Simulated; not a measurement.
Write a Python script for the program through its Python package that makes a geometry optimisation of CH4F2OSn, SMILES C[O][SnH]([F])[F]. Level of theory: Hartree-Fock, def2-SVP basis, multiplicity 1.

```tsv
atom	x (Å)	y (Å)	z (Å)
C	0.1500	-1.4401	-0.3180
O	1.0184	-0.3439	-0.2647
Sn	-0.0103	1.2871	0.2934
F	-1.1647	1.8031	-1.0847
F	1.2756	2.7339	0.5901
H	-0.3497	-1.5730	0.6665
H	0.6619	-2.3124	-0.6427
H	-0.6506	-1.1657	-1.0886
H	-0.8420	0.9646	1.8316
```

`ch4f2osn.py`
```python
import itertools

import dft as az
from ase import Atoms
from ase.data import atomic_numbers, covalent_radii
import numpy as np

atoms = Atoms(['C', 'O', 'Sn', 'F', 'F', 'H', 'H', 'H', 'H'], positions=[
    (0.15, -1.4401, -0.318),
    (1.0184, -0.3439, -0.2647),
    (-0.0103, 1.2871, 0.2934),
    (-1.1647, 1.8031, -1.0847),
    (1.2756, 2.7339, 0.5901),
    (-0.3497, -1.573, 0.6665),
    (0.6619, -2.3124, -0.6427),
    (-0.6506, -1.1657, -1.0886),
    (-0.842, 0.9646, 1.8316),
])
system = az.Crystal.molecule_from_ase(atoms)

base = (
    system.calculation()
    .basis(gaussian='def2-SVP')
    .functional('hf')
)
symbols = [site.symbol for site in system.cartesian_sites]
start = np.array([site.position_ang for site in system.cartesian_sites], dtype=float)
def progress(event):
    if event['event'] == 'relax_step':
        row = event['data']
        print(f'step {row["step"]:3d}  E = {row["lagrangian_ev"]:.6f} eV  largest force component {row["allowed_force_max_ev_ang"]:.4f} eV/A')


r = base.relax(force_tolerance=0.02).session().plan().execute(on_event=progress).report
end = np.array(r['positions_ang'])

for key in ('converged', 'free_energy_ev', 'reference_energy_ev', 'n_frozen', 'n_occupied', 'n_virtual'):
    print(f'{key:22s} {r[key]}')

radius = [covalent_radii[atomic_numbers[s]] for s in symbols]
span = lambda where, i, j: np.linalg.norm(where[i] - where[j])
bonded = [(i, j) for i, j in itertools.combinations(range(len(symbols)), 2) if min(span(start, i, j), span(end, i, j)) < 1.2 * (radius[i] + radius[j])]
print('pair        before    after (A)')
for i, j in bonded:
    print(f'{symbols[i]}{i}-{symbols[j]}{j}'.ljust(10), f'{span(start, i, j):8.4f} {span(end, i, j):8.4f}')

charges = r['charge_distribution']
dipole = np.array(charges['dipole_moment_e_ang']) * 4.803205
print('dipole (D): {:.3f} {:.3f} {:.3f}, length {:.3f}'.format(*dipole, np.linalg.norm(dipole)))
print('atom  Mulliken   Lowdin')
for symbol, m, l in zip(symbols, charges['mulliken_charges_e'], charges['lowdin_charges_e']):
    print(f'{symbol:4s} {m:9.3f} {l:8.3f}')
with open('ch4f2osn_opt.xyz', 'w') as handle:
    handle.write(f'{len(symbols)}\nrelaxed CH4F2OSn\n')
    handle.writelines(f'{s:2s} {x:11.6f} {y:11.6f} {z:11.6f}\n' for s, (x, y, z) in zip(symbols, end))
```

```console
$ python ch4f2osn.py
step   1  E = -14341.779798 eV  largest force component 2.1562 eV/A
step   2  E = -14342.105258 eV  largest force component 1.7316 eV/A
step   3  E = -14342.249332 eV  largest force component 0.4517 eV/A
step   4  E = -14342.283666 eV  largest force component 0.3291 eV/A
step   5  E = -14342.295847 eV  largest force component 0.3262 eV/A
step   6  E = -14342.302807 eV  largest force component 0.0441 eV/A
step   7  E = -14342.289331 eV  largest force component 0.6674 eV/A
step   8  E = -14342.307564 eV  largest force component 0.0766 eV/A
step   9  E = -14342.310476 eV  largest force component 0.2462 eV/A
step  10  E = -14342.315334 eV  largest force component 0.1676 eV/A
step  11  E = -14342.331248 eV  largest force component 0.1289 eV/A
step  12  E = -14342.336362 eV  largest force component 0.1750 eV/A
step  13  E = -14342.329458 eV  largest force component 0.6276 eV/A
step  14  E = -14342.344652 eV  largest force component 0.0780 eV/A
step  15  E = -14342.352030 eV  largest force component 0.0607 eV/A
step  16  E = -14342.357456 eV  largest force component 0.3042 eV/A
step  17  E = -14342.362058 eV  largest force component 0.1990 eV/A
step  18  E = -14342.374136 eV  largest force component 0.0888 eV/A
step  19  E = -14342.377142 eV  largest force component 0.0701 eV/A
step  20  E = -14342.353861 eV  largest force component 0.8472 eV/A
step  21  E = -14342.381553 eV  largest force component 0.0404 eV/A
step  22  E = -14342.382551 eV  largest force component 0.2485 eV/A
step  23  E = -14342.382044 eV  largest force component 0.1459 eV/A
step  24  E = -14342.385745 eV  largest force component 0.0365 eV/A
step  25  E = -14342.387455 eV  largest force component 0.0098 eV/A
step  26  E = -14342.387324 eV  largest force component 0.1953 eV/A
step  27  E = -14342.388432 eV  largest force component 0.0384 eV/A
step  28  E = -14342.388817 eV  largest force component 0.0928 eV/A
step  29  E = -14342.389253 eV  largest force component 0.0491 eV/A
step  30  E = -14342.389557 eV  largest force component 0.0114 eV/A
step  31  E = -14342.389699 eV  largest force component 0.0069 eV/A
step  32  E = -14342.389754 eV  largest force component 0.0216 eV/A
step  33  E = -14342.389778 eV  largest force component 0.0057 eV/A
converged              True
free_energy_ev         -14342.389778421679
reference_energy_ev    -14342.389778421679
n_frozen               0
n_occupied             [29, 29]
n_virtual              [73, 73]
pair        before    after (A)
C0-O1        1.3995   1.4000
C0-H5        1.1120   1.0897
C0-H6        1.0623   1.0928
C0-H7        1.1446   1.0928
O1-Sn2       2.0075   1.9213
Sn2-F3       1.8703   1.9056
Sn2-F4       1.9583   1.9056
Sn2-H8       1.7781   1.6766
dipole (D): -0.630 -0.913 2.112, length 2.386
atom  Mulliken   Lowdin
C        0.269    0.138
O       -0.810   -0.205
Sn       1.720    0.702
F       -0.577   -0.247
F       -0.577   -0.247
H        0.032   -0.023
H        0.025   -0.022
H        0.025   -0.022
H       -0.108   -0.073
```

`ch4f2osn_opt.xyz`, as written:
```text
9
relaxed CH4F2OSn
C     0.118373   -1.472182   -0.419048
O    -0.177802   -0.581141    0.619381
Sn   -0.155452    1.340007    0.604677
F    -1.281145    1.914528   -0.821506
F     1.572356    1.887865    0.016634
H    -0.007111   -2.487675   -0.044338
H     1.148338   -1.359185   -0.766215
H    -0.551434   -1.335929   -1.271703
H    -0.577523    2.047314    2.065017
```

The settings weren't tested for convergence. The end point is the stationary point reached from this start; no frequency run checks that it is a minimum, and the basis set is modest. def2 sets replace the cores of elements past krypton by effective core potentials. The Löwdin charges here are taken after orthogonalising the functions within each atom; they differ from plain Löwdin charges, and their signs can be unphysical. Run time: 50 s on 1 thread of AMD EPYC 9B45 (Zen 5), with other jobs on the host, peak memory 0.29 GiB.
